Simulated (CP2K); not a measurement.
# doublet [CHBrCl2]+, step by step, part 2 of 3

CP2K 2026.2.

## (4) Energy and forces at UBLYP/def2-SVPD (run 3)

Input file run.inp:

```
&GLOBAL
    PROJECT run
    RUN_TYPE ENERGY_FORCE
    PRINT_LEVEL MEDIUM
&END GLOBAL
&FORCE_EVAL
    METHOD QUICKSTEP
    &DFT
        BASIS_SET_FILE_NAME ./def2_svpd.basis
        POTENTIAL_FILE_NAME POTENTIAL
        CHARGE 1
        MULTIPLICITY 2
        UKS T
        &QS
            METHOD GAPW
            EPS_DEFAULT 1.0E-10
        &END QS
        &MGRID
            CUTOFF 280
            REL_CUTOFF 50
            NGRIDS 4
        &END MGRID
        &POISSON
            PERIODIC NONE
            POISSON_SOLVER WAVELET
        &END POISSON
        &SCF
            SCF_GUESS ATOMIC
            EPS_SCF 1.0E-06
            MAX_SCF 40
            &OT
                MINIMIZER DIIS
                PRECONDITIONER FULL_SINGLE_INVERSE
            &END OT
            &OUTER_SCF
                EPS_SCF 1.0E-06
                MAX_SCF 8
            &END OUTER_SCF
        &END SCF
        &XC
            &XC_FUNCTIONAL BLYP
            &END XC_FUNCTIONAL
        &END XC
        &PRINT
            &MOMENTS
                PERIODIC F
                REFERENCE COM
                MAX_MOMENT 1
            &END MOMENTS
            &MO_CUBES
                NLUMO 5
                NHOMO -1
                WRITE_CUBE F
            &END MO_CUBES
            &HIRSHFELD OFF
            &END HIRSHFELD
        &END PRINT
    &END DFT
    &SUBSYS
        &CELL
            ABC 11.1 11.1 11.1
            PERIODIC NONE
        &END CELL
        &COORD
            Cl    -0.551900     0.143290     1.658240
            C      0.087750     0.099920     0.007850
            Cl     1.215100    -1.250720    -0.185340
            Br    -1.363710    -0.025780    -1.286290
            H      0.612750     1.033290    -0.194460
        &END COORD
        &TOPOLOGY
            &CENTER_COORDINATES
            &END CENTER_COORDINATES
        &END TOPOLOGY
        &KIND Cl
            BASIS_SET def2-SVPD
            POTENTIAL ALL
        &END KIND
        &KIND C
            BASIS_SET def2-SVPD
            POTENTIAL ALL
        &END KIND
        &KIND Br
            BASIS_SET def2-SVPD
            POTENTIAL ALL
        &END KIND
        &KIND H
            BASIS_SET def2-SVPD
            POTENTIAL ALL
        &END KIND
    &END SUBSYS
    &PRINT
        &FORCES ON
        &END FORCES
    &END PRINT
&END FORCE_EVAL
```

Launch:

```sh
$ OMP_NUM_THREADS=2 cp2k.psmp -i run.inp -o run.out
```

The program printed:

```text
CP2K| version string:                                       CP2K version 2026.2
 CP2K| Input file name                                                   run.inp

 GLOBAL| Basis set file name                                   ./def2_svpd.basis
 GLOBAL| Potential file name                                           POTENTIAL
 GLOBAL| Coordinate file name                                      __STD_INPUT__
 GLOBAL| Method name                                                        CP2K
 GLOBAL| Project name                                                        run
 GLOBAL| Run type                                                   ENERGY_FORCE
 GLOBAL| FFT library                                                       FFTW3
 GLOBAL| Diagonalization library                                       ScaLAPACK
 GLOBAL| Global print level                                               MEDIUM
 GLOBAL| Total number of message passing processes                             1
 GLOBAL| Number of threads for this process                                    2
 GLOBAL| CPU model name                                                  UNKNOWN

 CELL| Volume [angstrom^3]:                                          1367.631000
 CELL| Vector a [angstrom]:      11.100     0.000     0.000   |a| =    11.100000
 CELL| Vector b [angstrom]:       0.000    11.100     0.000   |b| =    11.100000
 CELL| Vector c [angstrom]:       0.000     0.000    11.100   |c| =    11.100000
 CELL| Angle (b,c), alpha [degree]:                                    90.000000
 CELL| Angle (a,c), beta  [degree]:                                    90.000000
 CELL| Angle (a,b), gamma [degree]:                                    90.000000
 CELL| Numerically orthorhombic:                                             YES
 CELL| Periodicity                                                          NONE

 GENERATE|  Preliminary Number of Bonds generated:                             0
 GENERATE|  Achieved consistency in connectivity generation.

 DFT| Spin unrestricted (spin-polarized) Kohn-Sham calculation               UKS
 DFT| Multiplicity                                                             2
 DFT| Number of spin states                                                    2
 DFT| Charge                                                                   1
 DFT| Self-interaction correction (SIC)                                       NO
 DFT| Cutoffs: density                                              1.000000E-10
 DFT|          gradient                                             1.000000E-10
 DFT|          tau                                                  1.000000E-10
 DFT|          cutoff_smoothing_range                               0.000000E+00
 DFT| XC density smoothing                                                  NONE
 DFT| XC derivatives                                                          PW

 FUNCTIONAL| BECKE88:
 FUNCTIONAL| LYP:

 QS| Method:                                                                GAPW
 QS| Density plane wave grid type                        NON-SPHERICAL FULLSPACE
 QS| Number of grid levels:                                                    4
 QS| Density cutoff [a.u.]:                                                140.0
 QS| Multi grid cutoff [a.u.]: 1) grid level                               140.0
 QS|                           2) grid level                                46.7
 QS|                           3) grid level                                15.6
 QS|                           4) grid level                                 5.2
 QS| Grid level progression factor:                                          3.0
 QS| Relative density cutoff [a.u.]:                                        25.0
 QS| Interaction thresholds: eps_pgf_orb:                                1.0E-05
 QS|                         eps_filter_matrix:                          0.0E+00
 QS|                         eps_core_charge:                            1.0E-12
 QS|                         eps_rho_gspace:                             1.0E-10
 QS|                         eps_rho_rspace:                             1.0E-10
 QS|                         eps_gvg_rspace:                             1.0E-05
 QS|                         eps_ppl:                                    1.0E-02
 QS|                         eps_ppnl:                                   1.0E-07
 QS| GAPW|      One center basis from orbital basis primitives
 QS| GAPW|                   eps_fit:                                    1.0E-04
 QS| GAPW|                   eps_iso:                                    1.0E-12
 QS| GAPW|                   eps_svd:                                    1.0E-08
 QS| GAPW|                   eps_cpc:                                    1.0E-10
 QS| GAPW|   atom-r-grid: quadrature:                                     GC_LOG
 QS| GAPW|      atom-s-grid:  max l :                                          4
 QS| GAPW|      max_l_rho0 :                                                   2

 ATOMIC KIND INFORMATION

  1. Atomic kind: Cl                                    Number of atoms:       2

     Orbital Basis Set                                                 def2-SVPD

       Number of orbital shell sets:                                          11
       Number of orbital shells:                                              11
       Number of primitive Cartesian functions:                               21
[... 251 lines left out ...]
  Exchange-correlation energy:                                -26.99318548913249
[... 48 lines left out ...]
 *** WARNING in pw/ps_wavelet_methods.F:234 :: Density non-zero on the ***
[... 41 lines left out ...]
 *** WARNING in pw/ps_wavelet_methods.F:234 :: Density non-zero on the ***
[... 39 lines left out ...]
 *** WARNING in pw/ps_wavelet_methods.F:234 :: Density non-zero on the ***
[... 46 lines left out ...]
 *** WARNING in pw/ps_wavelet_methods.F:234 :: Density non-zero on the ***
[... 39 lines left out ...]
 *** WARNING in pw/ps_wavelet_methods.F:234 :: Density non-zero on the ***
[... 39 lines left out ...]
 *** WARNING in pw/ps_wavelet_methods.F:234 :: Density non-zero on the ***
[... 39 lines left out ...]
 *** WARNING in pw/ps_wavelet_methods.F:234 :: Density non-zero on the ***
[... 39 lines left out ...]
 *** WARNING in pw/ps_wavelet_methods.F:234 :: Density non-zero on the ***
[... 50 lines left out ...]
  Core Hamiltonian energy:                                  -2613.45596802217733
[... 35 lines left out ...]
 *** WARNING in pw/ps_wavelet_methods.F:234 :: Density non-zero on the ***
[... 39 lines left out ...]
 *** WARNING in pw/ps_wavelet_methods.F:234 :: Density non-zero on the ***
[... 39 lines left out ...]
 *** WARNING in pw/ps_wavelet_methods.F:234 :: Density non-zero on the ***
[... 39 lines left out ...]
 *** WARNING in pw/ps_wavelet_methods.F:234 :: Density non-zero on the ***
[... 39 lines left out ...]
 *** WARNING in pw/ps_wavelet_methods.F:234 :: Density non-zero on the ***
[... 42 lines left out ...]
  Exchange-correlation energy:                                -26.64221384828018
[... 43 lines left out ...]
 *** WARNING in pw/ps_wavelet_methods.F:234 :: Density non-zero on the ***
[... 39 lines left out ...]
 *** WARNING in pw/ps_wavelet_methods.F:234 :: Density non-zero on the ***
[... 39 lines left out ...]
 *** WARNING in pw/ps_wavelet_methods.F:234 :: Density non-zero on the ***
[... 39 lines left out ...]
 *** WARNING in pw/ps_wavelet_methods.F:234 :: Density non-zero on the ***
[... 39 lines left out ...]
 *** WARNING in pw/ps_wavelet_methods.F:234 :: Density non-zero on the ***
[... 39 lines left out ...]
  outer SCF iter =    5 RMS gradient =   0.23E-02 energy =      -3528.4506466856
[... 46 lines left out ...]
 *** WARNING in pw/ps_wavelet_methods.F:234 :: Density non-zero on the ***
[... 43 lines left out ...]
 *** WARNING in pw/ps_wavelet_methods.F:234 :: Density non-zero on the ***
[... 39 lines left out ...]
 *** WARNING in pw/ps_wavelet_methods.F:234 :: Density non-zero on the ***
[... 39 lines left out ...]
 *** WARNING in pw/ps_wavelet_methods.F:234 :: Density non-zero on the ***
[... 42 lines left out ...]
  Exchange-correlation energy:                                -24.15095888035771
[... 43 lines left out ...]
 *** WARNING in pw/ps_wavelet_methods.F:234 :: Density non-zero on the ***
[... 39 lines left out ...]
 *** WARNING in pw/ps_wavelet_methods.F:234 :: Density non-zero on the ***
[... 39 lines left out ...]
 *** WARNING in pw/ps_wavelet_methods.F:234 :: Density non-zero on the ***
[... 39 lines left out ...]
 *** WARNING in pw/ps_wavelet_methods.F:234 :: Density non-zero on the ***
[... 39 lines left out ...]
 *** WARNING in pw/ps_wavelet_methods.F:234 :: Density non-zero on the ***
[... 39 lines left out ...]
  outer SCF iter =    7 RMS gradient =   0.33E-02 energy =      -3525.5969420462
[... 46 lines left out ...]
 *** WARNING in pw/ps_wavelet_methods.F:234 :: Density non-zero on the ***
[... 39 lines left out ...]
 *** WARNING in pw/ps_wavelet_methods.F:234 :: Density non-zero on the ***
[... 39 lines left out ...]
 *** WARNING in pw/ps_wavelet_methods.F:234 :: Density non-zero on the ***
[... 39 lines left out ...]
 *** WARNING in pw/ps_wavelet_methods.F:234 :: Density non-zero on the ***
[... 39 lines left out ...]
 *** WARNING in pw/ps_wavelet_methods.F:234 :: Density non-zero on the ***
[... 46 lines left out ...]
 *** WARNING in pw/ps_wavelet_methods.F:234 :: Density non-zero on the ***
[... 39 lines left out ...]
 *** WARNING in pw/ps_wavelet_methods.F:234 :: Density non-zero on the ***
[... 39 lines left out ...]
 *** WARNING in pw/ps_wavelet_methods.F:234 :: Density non-zero on the ***
[... 4 lines left out ...]
 *** WARNING in pw/ps_wavelet_methods.F:234 :: Density non-zero on the ***
 *** edges of the unit cell: wrong results in WAVELET solver           ***

    18 OT DIIS     0.80E-01    1.2     0.02209676     -3511.8919333894 -3.88E+00

 *** WARNING in pw/ps_wavelet_methods.F:234 :: Density non-zero on the ***
 *** edges of the unit cell: wrong results in WAVELET solver           ***

    19 OT DIIS     0.80E-01    1.1     0.02043050     -3512.1710944164 -2.79E-01

 *** WARNING in pw/ps_wavelet_methods.F:234 :: Density non-zero on the ***
 *** edges of the unit cell: wrong results in WAVELET solver           ***

    20 OT DIIS     0.80E-01    1.2     0.01760121     -3514.5385928133 -2.37E+00

 *** WARNING in pw/ps_wavelet_methods.F:234 :: Density non-zero on the ***
 *** edges of the unit cell: wrong results in WAVELET solver           ***

    21 OT DIIS     0.80E-01    1.2     0.01450729     -3516.4416312546 -1.90E+00

 *** WARNING in pw/ps_wavelet_methods.F:234 :: Density non-zero on the ***
 *** edges of the unit cell: wrong results in WAVELET solver           ***

    22 OT DIIS     0.80E-01    1.1     0.01245674     -3517.7230348193 -1.28E+00

 *** WARNING in pw/ps_wavelet_methods.F:234 :: Density non-zero on the ***
 *** edges of the unit cell: wrong results in WAVELET solver           ***

    23 OT DIIS     0.80E-01    1.1     0.01034170     -3518.7706518569 -1.05E+00

 *** WARNING in pw/ps_wavelet_methods.F:234 :: Density non-zero on the ***
 *** edges of the unit cell: wrong results in WAVELET solver           ***

    24 OT DIIS     0.80E-01    1.2     0.00865781     -3519.5088066505 -7.38E-01

 *** WARNING in pw/ps_wavelet_methods.F:234 :: Density non-zero on the ***
 *** edges of the unit cell: wrong results in WAVELET solver           ***

    25 OT DIIS     0.80E-01    1.2     0.00791103     -3519.8001616489 -2.91E-01

 *** WARNING in pw/ps_wavelet_methods.F:234 :: Density non-zero on the ***
 *** edges of the unit cell: wrong results in WAVELET solver           ***

    26 OT DIIS     0.80E-01    1.2     0.00688288     -3520.2147921301 -4.15E-01

 *** WARNING in pw/ps_wavelet_methods.F:234 :: Density non-zero on the ***
 *** edges of the unit cell: wrong results in WAVELET solver           ***

    27 OT DIIS     0.80E-01    1.1     0.00650368     -3520.4649259564 -2.50E-01

 *** WARNING in pw/ps_wavelet_methods.F:234 :: Density non-zero on the ***
 *** edges of the unit cell: wrong results in WAVELET solver           ***

    28 OT DIIS     0.80E-01    1.2     0.00641880     -3520.5427943320 -7.79E-02

 *** WARNING in pw/ps_wavelet_methods.F:234 :: Density non-zero on the ***
 *** edges of the unit cell: wrong results in WAVELET solver           ***

    29 OT DIIS     0.80E-01    1.2     0.00607548     -3520.8529281457 -3.10E-01

 *** WARNING in pw/ps_wavelet_methods.F:234 :: Density non-zero on the ***
 *** edges of the unit cell: wrong results in WAVELET solver           ***

    30 OT DIIS     0.80E-01    1.3     0.00570658     -3521.2616221611 -4.09E-01

 *** WARNING in pw/ps_wavelet_methods.F:234 :: Density non-zero on the ***
 *** edges of the unit cell: wrong results in WAVELET solver           ***

    31 OT DIIS     0.80E-01    1.2     0.00551791     -3521.5192105934 -2.58E-01

 *** WARNING in pw/ps_wavelet_methods.F:234 :: Density non-zero on the ***
 *** edges of the unit cell: wrong results in WAVELET solver           ***

    32 OT DIIS     0.80E-01    1.2     0.00509212     -3521.9967638770 -4.78E-01

 *** WARNING in pw/ps_wavelet_methods.F:234 :: Density non-zero on the ***
 *** edges of the unit cell: wrong results in WAVELET solver           ***

    33 OT DIIS     0.80E-01    1.1     0.00470843     -3522.4890445165 -4.92E-01

 *** WARNING in pw/ps_wavelet_methods.F:234 :: Density non-zero on the ***
 *** edges of the unit cell: wrong results in WAVELET solver           ***

    34 OT DIIS     0.80E-01    1.1     0.00446588     -3522.7391333042 -2.50E-01

 *** WARNING in pw/ps_wavelet_methods.F:234 :: Density non-zero on the ***
 *** edges of the unit cell: wrong results in WAVELET solver           ***

    35 OT DIIS     0.80E-01    1.1     0.00415729     -3523.0254651589 -2.86E-01

 *** WARNING in pw/ps_wavelet_methods.F:234 :: Density non-zero on the ***
 *** edges of the unit cell: wrong results in WAVELET solver           ***

    36 OT DIIS     0.80E-01    1.1     0.00379540     -3523.3406378664 -3.15E-01

 *** WARNING in pw/ps_wavelet_methods.F:234 :: Density non-zero on the ***
 *** edges of the unit cell: wrong results in WAVELET solver           ***

    37 OT DIIS     0.80E-01    1.2     0.00360412     -3523.5323673186 -1.92E-01

 *** WARNING in pw/ps_wavelet_methods.F:234 :: Density non-zero on the ***
 *** edges of the unit cell: wrong results in WAVELET solver           ***

    38 OT DIIS     0.80E-01    1.2     0.00351812     -3523.6349748558 -1.03E-01

 *** WARNING in pw/ps_wavelet_methods.F:234 :: Density non-zero on the ***
 *** edges of the unit cell: wrong results in WAVELET solver           ***

    39 OT DIIS     0.80E-01    1.2     0.00347574     -3523.6981407113 -6.32E-02

 *** WARNING in pw/ps_wavelet_methods.F:234 :: Density non-zero on the ***
 *** edges of the unit cell: wrong results in WAVELET solver           ***

    40 OT DIIS     0.80E-01    1.2     0.00338552     -3523.8414618701 -1.43E-01

  Leaving inner SCF loop after reaching    40 steps.

  Electronic density on regular grids:        -39.8572343727       35.1427656273
  Core density on regular grids:               76.0000000000       -0.0000000000
  Hard and soft densities (Lebedev):         -105.8085243791      -70.6657579429
  Total Rho_soft + Rho1_hard - Rho1_soft      -75.0000008088
  Total charge density (r-space):               0.9999991912
  Total Rho_soft + Rho0_soft (g-space):         0.9999995055

  Overlap energy of the core charge distribution:               0.00000100067574
  Self energy of the core charge distribution:              -1119.34031321734074
  Core Hamiltonian energy:                                  -2609.49452116258499
  Hartree energy:                                             251.22284847959165
  Exchange-correlation energy:                                -25.99521721150882

  GAPW| Exc from hard and soft atomic rho1:                  -126.66765204055056
  GAPW| local Eh = 1 center integrals:                        106.43339228160173

  Total energy:                                             -3523.84146187011584

  outer SCF iter =    9 RMS gradient =   0.34E-02 energy =      -3523.8414618701
  outer SCF loop FAILED to converge after    9 iterations or  360 steps

 *******************************************************************************
 *   ___                                                                       *
 *  /   \                                                                      *
 * [ABORT]                                                                     *
 *  \___/     SCF run NOT converged. To continue the calculation regardless,   *
 *    |             please set the keyword IGNORE_CONVERGENCE_FAILURE.         *
 *  O/|                                                                        *
 * /| |                                                                        *
 * / \                                                            qs_scf.F:702 *
 *******************************************************************************

 ===== Routine Calling Stack =====

            4 scf_env_do_scf
            3 qs_energies
            2 qs_forces
            1 CP2K

Program received signal SIGABRT: Process abort signal.
```

Wall time 6.8 min (2 threads of Arm Neoverse V2, shared host); peak memory 1 GiB.

The iterations ended before the threshold was met.

Runs 4 to 8 aren't shown in full; the table further down has their settings and results.

(Part 2 of 3 ends here.)
